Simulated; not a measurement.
**InB5: what a guessed cell relaxes into**

The task: take a trial cell of InB5 to zero force and stress.

Computed with an electronic-structure code (DFT PBE, scalar-relativistic, plane waves, PAW, unless a step's input says otherwise).

## 1. Starting point

It takes space group P6/mmm (No. 191, hexagonal). The conventional cell has a = 3.058 Å, b = 3.058 Å, c = 7.321 Å, α = 90.00°, β = 90.00°, γ = 120.00°. In (site symmetry 6/mmm) is surrounded by 12 B at 2.71 Å and 6 In at 3.06 Å. B (site symmetry 3m) is surrounded by 3 B at 1.77 Å. Around B (site symmetry 6/mmm) lie 12 B at 2.39 Å.

Structure file:

```
CELL_PARAMETERS angstrom
3.05829 0.00000 0.00000
-1.52915 2.64856 0.00000
0.00000 0.00000 7.32124
ATOMIC_POSITIONS crystal
In 0.00000 0.00000 0.00000
B 0.33333 0.66667 0.28009
B 0.33333 0.66667 0.71991
B 0.66667 0.33333 0.71991
B 0.66667 0.33333 0.28009
B 0.00000 0.00000 0.50000
```

Recipe of the guess: random cell by space group and Wyckoff sites (P6/mmm, No. 191). The dimensions are guesses.

## 2. The guess as it stands, on a coarse mesh

input.yaml

```yaml
crystal:
  lattice:
    - [3.05829378, 0.0, 0.0]
    - [-1.52914689, 2.64856011, 0.0]
    - [0.0, 0.0, 7.32123652]
  atoms:
    - { symbol: In, position: [0.0, 0.0, 0.0] }
    - { symbol: B, position: [0.33333333, 0.66666667, 0.28009238] }
    - { symbol: B, position: [0.33333333, 0.66666667, 0.71990762] }
    - { symbol: B, position: [0.66666667, 0.33333333, 0.71990762] }
    - { symbol: B, position: [0.66666667, 0.33333333, 0.28009238] }
    - { symbol: B, position: [0.0, 0.0, 0.5] }
basis:
  ecutwfc: 420
kpoints:
  mp_grid: { grid: [6, 6, 4] }
hamiltonian:
  xc: pbe
scf:
  occupations: { method: gaussian, width: 0.1 }
  lower_state_search: "off"
output:
  forces: true
  stress: true
  eigenvalues: true
```

On the command line:

```console
dft run input.yaml --threads 1 --pin off --max-ram 2560MiB --backend cpu --events-out ev --progress --plain --runs-dir out
```

Output, shortened:

```text
[...]
SCF converged after 7 iterations
Free energy (F): -6371.825476 eV
[...]
E sigma→0 (E₀):  -6371.823191 eV
Entropy (-TS):   -0.004570 eV (-0.762 meV/atom)
Fermi energy:    10.976338 eV
[...]
--- Forces (eV/Å), atoms counted from 1 ---
  atom   1  In     0.00000000     0.00000000     0.00000000
  atom   2  B      0.00000000    -0.00000000     1.10201366
  atom   3  B      0.00000000    -0.00000000    -1.10201366
  atom   4  B      0.00000000     0.00000000    -1.10201366
  atom   5  B     -0.00000000     0.00000000     1.10201366
  atom   6  B      0.00000000     0.00000000     0.00000000
[...]
--- Stress (GPa, compression-positive) ---
       -3.859702       0.000000       0.000000
        0.000000      -3.859702       0.000000
        0.000000       0.000000     -10.332203
  P = ⅓ Tr σ = -6.0172 GPa (-60.172 kbar)
--- Band table (eV; the first three rows and the last of 21) ---
  k-point 0: bands = ["-4.5227", "-4.4251", "-4.4251", "-4.0063", "-4.0063", "-3.1208", "-1.3194", "0.4091", "5.9942", "8.4068", "10.8154", "10.8154", "11.0137", "11.0137", "13.2573", "13.2573", "16.4754", "17.3138", "17.6621", "17.6621"]
[...]
```

It took 1.4 s on 1 thread of Arm Neoverse V2, shared host; peak memory 0.32 GiB.

Read-out: pressure -6.0 GPa, largest force 1.10 eV/Å, gap on this mesh none (metal). A guess like this is first relaxed loosely on the coarse mesh.

(Continued in part 2 of 4.)
